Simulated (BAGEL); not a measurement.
# CH2CuNO (Cu(CO)(NH2)) at 4 levels

We compute a comparison of 4 runs (B3LYP/6-31G*, B3LYP/cc-pVDZ, PBE0/cc-pVDZ, RI-MP2/cc-pVDZ) of CH2CuNO (Cu(CO)(NH2)). 

Program for the calculation: BAGEL 1.2.2.

5 further runs of the same task are left out: 3 that didn't finish, 2 set aside as unsound or not needed.

**1. Starting point**

The species is CH2CuNO (6 atoms), meant as a singlet with charge 0. As SMILES, `[NH2][Cu]<-[C-]#[O+]`. Geometry: a GFN2-xTB relaxation, a rough one for these elements and not checked as a minimum. This is one conformer, not always the lowest.

Bond lengths: Cu1–C2 1.736 Å, C2–O3 1.145 Å, Cu1–N4 1.745 Å, N4–H5 1.011 Å, N4–H6 1.011 Å. Angles: Cu1–C2–O3 179.9°, C2–Cu1–N4 179.9°, Cu1–N4–H5 126.1°, Cu1–N4–H6 126.2°, H5–N4–H6 107.8°.

**2. The energy at B3LYP/6-31G(d) (density fitting with qzvpp-jkfit, spherical functions) (run 1)**

File input.json:

```json
{ "bagel": [

{
  "title": "molecule",
  "basis": "6-31gs.json",
  "df_basis": "qzvpp-jkfit",
  "angstrom": "true",
  "geometry": [
    { "atom": "Cu", "xyz": [       0.001000,       0.002210,       0.301580 ] },
    { "atom": "C", "xyz": [       0.007150,       0.003870,       2.037920 ] },
    { "atom": "O", "xyz": [       0.008960,       0.003470,       3.182660 ] },
    { "atom": "N", "xyz": [      -0.004050,      -0.001390,      -1.443420 ] },
    { "atom": "H", "xyz": [       0.548940,      -0.603040,      -2.039010 ] },
    { "atom": "H", "xyz": [      -0.562010,       0.594880,      -2.039720 ] }
  ]
},

{ "title": "ks", "xc_func": "b3lyp" },

{ "title": "print", "file": "orbitals.molden", "orbitals": "true" }

]}
```

The basis set 6-31G* is read from a file made from the Basis Set Exchange's data (not shown).

Started as:

```bash
$ BAGEL_NUM_THREADS=1 BAGEL input.json > input.out
```

Standard output:

```text
* using 1 threads per process

  ===============================================================
  ===============================================================

  *** Geometry ***

  { "atom" : "Cu", "xyz" : [      0.001890,      0.004176,      0.569904 ] },
  { "atom" : "C", "xyz" : [      0.013512,      0.007313,      3.851111 ] },
  { "atom" : "O", "xyz" : [      0.016932,      0.006557,      6.014356 ] },
  { "atom" : "N", "xyz" : [     -0.007653,     -0.002627,     -2.727668 ] },
  { "atom" : "H", "xyz" : [      1.037346,     -1.139580,     -3.853170 ] },
  { "atom" : "H", "xyz" : [     -1.062045,      1.124160,     -3.854512 ] },

  Number of auxiliary basis functions:      529

  Since a DF basis is specified, we compute 2- and 3-index integrals:
    o Being stored without compression. Storage requirement is 0.027 GB

  Number of basis functions:       80
  Number of electrons      :       52

    * METHOD: MOLECULE                             0.81

  *** Kohn-Sham DFT ***

    * Removing 9459 points whose weight is below 1.00e-10
    * Grid points: 79977

  === Nuclear Repulsion ===
   215.3381703922

       - DIIS with orbital gradients will be used.

  === KS iteration (b3lyp / 6-31gs.json) ===
      0      -1687.68883180          0.12511282           0.62
      1      -1529.59421783          0.19083067           0.60
      2      -1693.52630885          0.14634152           0.60
      3      -1768.23281759          0.14849890           0.61
      4      -1789.83134644          0.12441135           0.66
      5      -1769.51876457          0.13508377           0.65
      6      -1807.86955447          0.06295846           0.67
      7      -1778.82839603          0.16282449           0.64
      8      -1796.22108174          0.11743567           0.58
      9      -1808.80672289          0.04074116           0.72
[... 15 lines of this table left out ...]
     25      -1809.56839436          0.00000005           0.63
     26      -1809.56839436          0.00000002           0.54
     27      -1809.56839436          0.00000001           0.47
     28      -1809.56839436          0.00000000           0.48
    * SCF iteration converged.

    * Permanent dipole moment:
           (    0.000423,     0.000510,     0.006176) a.u.

    * METHOD: KS                                  18.48

    * METHOD: PRINT                                0.01

  ===============================================================
```

Wall time 20 s (1 thread of Intel Xeon at 2.50GHz (Skylake/Cascade Lake), shared host); peak memory 0.35 GiB.

**3. The energy at B3LYP/cc-pVDZ (density fitting with qzvpp-jkfit) (run 2)**

File input.json:

```json
{ "bagel" : [

{
  "title" : "molecule",
  "basis" : "cc-pvdz.json",
  "df_basis" : "qzvpp-jkfit",
  "angstrom" : true,
  "geometry" : [
    { "atom" : "Cu", "xyz" : [    0.001000,    0.002210,    0.301580 ] },
    { "atom" : "C", "xyz" : [    0.007150,    0.003870,    2.037920 ] },
    { "atom" : "O", "xyz" : [    0.008960,    0.003470,    3.182660 ] },
    { "atom" : "N", "xyz" : [   -0.004050,   -0.001390,   -1.443420 ] },
    { "atom" : "H", "xyz" : [    0.548940,   -0.603040,   -2.039010 ] },
    { "atom" : "H", "xyz" : [   -0.562010,    0.594880,   -2.039720 ] }
  ]
},
{ "title" : "ks", "xc_func" : "b3lyp" },
{ "title" : "print", "file" : "orbitals.molden", "orbitals" : true }

]}
```

The basis set cc-pVDZ is read from a file made from the Basis Set Exchange's data (not shown).

Started as:

```bash
$ BAGEL_NUM_THREADS=1 BAGEL input.json > input.out
```

Standard output:

```text
* using 1 threads per process

  ===============================================================
  ===============================================================

  *** Geometry ***

  { "atom" : "Cu", "xyz" : [      0.001890,      0.004176,      0.569904 ] },
  { "atom" : "C", "xyz" : [      0.013512,      0.007313,      3.851111 ] },
  { "atom" : "O", "xyz" : [      0.016932,      0.006557,      6.014356 ] },
  { "atom" : "N", "xyz" : [     -0.007653,     -0.002627,     -2.727668 ] },
  { "atom" : "H", "xyz" : [      1.037346,     -1.139580,     -3.853170 ] },
  { "atom" : "H", "xyz" : [     -1.062045,      1.124160,     -3.854512 ] },

  Number of auxiliary basis functions:      529

  Since a DF basis is specified, we compute 2- and 3-index integrals:
    o Being stored without compression. Storage requirement is 0.038 GB

  Number of basis functions:       95
  Number of electrons      :       52

    * METHOD: MOLECULE                             0.96

  *** Kohn-Sham DFT ***

    * Removing 9459 points whose weight is below 1.00e-10
    * Grid points: 79977

  === Nuclear Repulsion ===
   215.3381703922

       - DIIS with orbital gradients will be used.

  === KS iteration (b3lyp / cc-pvdz.json) ===
      0      -1573.79480933          0.11997694           0.80
      1      -1532.77354708          0.22509180           0.65
      2      -1462.46406315          0.18878602           0.73
      3      -1751.27583685          0.32161216           0.85
      4      -1760.24924582          0.17852416           0.79
      5      -1806.90061033          0.08360603           0.80
      6      -1807.45067081          0.07357425           0.76
      7      -1808.52921478          0.05648318           0.76
      8      -1808.61012515          0.05502395           0.86
      9      -1809.39934040          0.03460550           0.73
     10      -1809.85244945          0.01103769           0.83
     11      -1809.89418835          0.00815947           0.81
     12      -1809.91564863          0.00488272           0.89
     13      -1809.92638957          0.00129707           0.86
     14      -1809.92739407          0.00017149           0.80
     15      -1809.92740050          0.00018192           0.78
     16      -1809.92742116          0.00001437           0.82
     17      -1809.92742109          0.00001712           0.81
     18      -1809.92742113          0.00001507           0.74
     19      -1809.92742123          0.00000218           0.73
     20      -1809.92742123          0.00000047           0.82
     21      -1809.92742123          0.00000016           0.83
     22      -1809.92742123          0.00000005           0.73
     23      -1809.92742123          0.00000005           0.84
     24      -1809.92742123          0.00000001           0.71
    * SCF iteration converged.

    * Permanent dipole moment:
           (   -0.000485,     0.000228,    -0.238254) a.u.

    * METHOD: KS                                  20.96

    * METHOD: PRINT                                0.02

  ===============================================================
```

It took 23 s on 1 thread of Intel Xeon at 2.50GHz (Skylake/Cascade Lake), shared host; peak memory 0.39 GiB.

Run 3 isn't shown in full; the table further down has it.

**4. The energy at RI-MP2/cc-pVDZ (density fitting with qzvpp-jkfit) (run 4)**

File calc.json:

```json
{ "bagel": [

{
  "title": "molecule",
  "basis": "cc-pvdz.json",
  "df_basis": "qzvpp-jkfit",
  "angstrom": true,
  "geometry": [
    { "atom": "Cu", "xyz": [       0.001000,       0.002210,       0.301580 ] },
    { "atom": "C", "xyz": [       0.007150,       0.003870,       2.037920 ] },
    { "atom": "O", "xyz": [       0.008960,       0.003470,       3.182660 ] },
    { "atom": "N", "xyz": [      -0.004050,      -0.001390,      -1.443420 ] },
    { "atom": "H", "xyz": [       0.548940,      -0.603040,      -2.039010 ] },
    { "atom": "H", "xyz": [      -0.562010,       0.594880,      -2.039720 ] }
  ]
},

{ "title": "hf" },

{ "title": "mp2", "ncore": 8 }

]}
```

The basis set cc-pVDZ is read from a file made from the Basis Set Exchange's data (not shown).

Started as:

```bash
$ BAGEL_NUM_THREADS=1 BAGEL calc.json > calc.out
```

Standard output:

```text
* using 1 threads per process

  ===============================================================
  ===============================================================

  *** Geometry ***

  { "atom" : "Cu", "xyz" : [      0.001890,      0.004176,      0.569904 ] },
  { "atom" : "C", "xyz" : [      0.013512,      0.007313,      3.851111 ] },
  { "atom" : "O", "xyz" : [      0.016932,      0.006557,      6.014356 ] },
  { "atom" : "N", "xyz" : [     -0.007653,     -0.002627,     -2.727668 ] },
  { "atom" : "H", "xyz" : [      1.037346,     -1.139580,     -3.853170 ] },
  { "atom" : "H", "xyz" : [     -1.062045,      1.124160,     -3.854512 ] },

  Number of auxiliary basis functions:      529

  Since a DF basis is specified, we compute 2- and 3-index integrals:
    o Being stored without compression. Storage requirement is 0.038 GB

  Number of basis functions:       95
  Number of electrons      :       52

    * METHOD: MOLECULE                             0.99

  *** RHF ***

  === Nuclear Repulsion ===
   215.3381703922

      * DIIS with orbital gradients will be used.

  === RHF iteration (cc-pvdz.json) ===
      0      -1806.41275009          0.04404188           0.24
      1      -1799.32422878          0.15860464           0.21
      2      -1807.21854611          0.01201613           0.19
      3      -1807.29729069          0.00392778           0.20
      4      -1807.30666135          0.00087696           0.18
      5      -1807.30731159          0.00030018           0.20
[... 15 lines of this table left out ...]
     21      -1807.30743638          0.00000001           0.19
     22      -1807.30743638          0.00000001           0.19
    * SCF iteration converged.

    * Permanent dipole moment:
           (   -0.002795,    -0.001261,    -1.000977) a.u.

    * METHOD: HF                                   5.43

  *** RHF ***

  === Nuclear Repulsion ===
   215.3381703922

      * DIIS with orbital gradients will be used.

  === RHF iteration (cc-pvdz.json) ===
      0      -1807.30743638          0.00000001           0.18
    * SCF iteration converged.

    * Permanent dipole moment:
           (   -0.002795,    -0.001261,    -1.000977) a.u.

  === DF-MP2 calculation ===

    * freezing 8 orbitals
    * 3-index integral transformation done
    * assembly done

      MP2 correlation energy:   -1.2389072998      0.17

      MP2 total energy:       -1808.5463436758

    * METHOD: MP2                                  0.61

  ===============================================================
```

It took 7.5 s on 1 thread of Intel Xeon at 2.50GHz (Skylake/Cascade Lake), shared host.

**5. All runs side by side**

| run | level | frozen core orbitals | energy (Eh) | dipole moment (D) | HOMO energy (eV) | LUMO energy (eV) | wall time |
| --- | --- | --- | --- | --- | --- | --- | --- |
| 1 | B3LYP/6-31G* (density fitting with qzvpp-jkfit, spherical functions) | – | -1809.568394 | 0.02 | -5.58 | -1.87 | 20 s |
| 2 | B3LYP/cc-pVDZ (density fitting with qzvpp-jkfit) | – | -1809.927421 | 0.61 | -5.66 | -2.10 | 23 s |
| 3 | PBE0/cc-pVDZ (density fitting with qzvpp-jkfit) | – | -1809.439466 | 0.76 | -5.84 | -1.88 | 24 s |
| 4 | RI-MP2/cc-pVDZ (density fitting with qzvpp-jkfit) | 8 | -1808.546344 | – | – | – | 7.5 s |

**6. Results**

| quantity | value |
| --- | --- |
| run 4: total energy | -1808.54634 Eh |
| run 4: correlation energy (8 core orbitals frozen) | -1238.9 mEh |

**Reading.** Over runs 1, 2, 3 the dipole moment (its size) runs from 0.02 D (B3LYP/6-31G*) to 0.76 D (PBE0/cc-pVDZ). The two ends differ in method and basis. The two dipoles point in opposite directions. Over runs 1, 2, 3 the HOMO–LUMO gap runs from 3.56 eV (B3LYP/cc-pVDZ) to 3.96 eV (PBE0/cc-pVDZ). Totals of different functionals can't be ranked against each other. All runs together took 74 s, the longest 24 s.
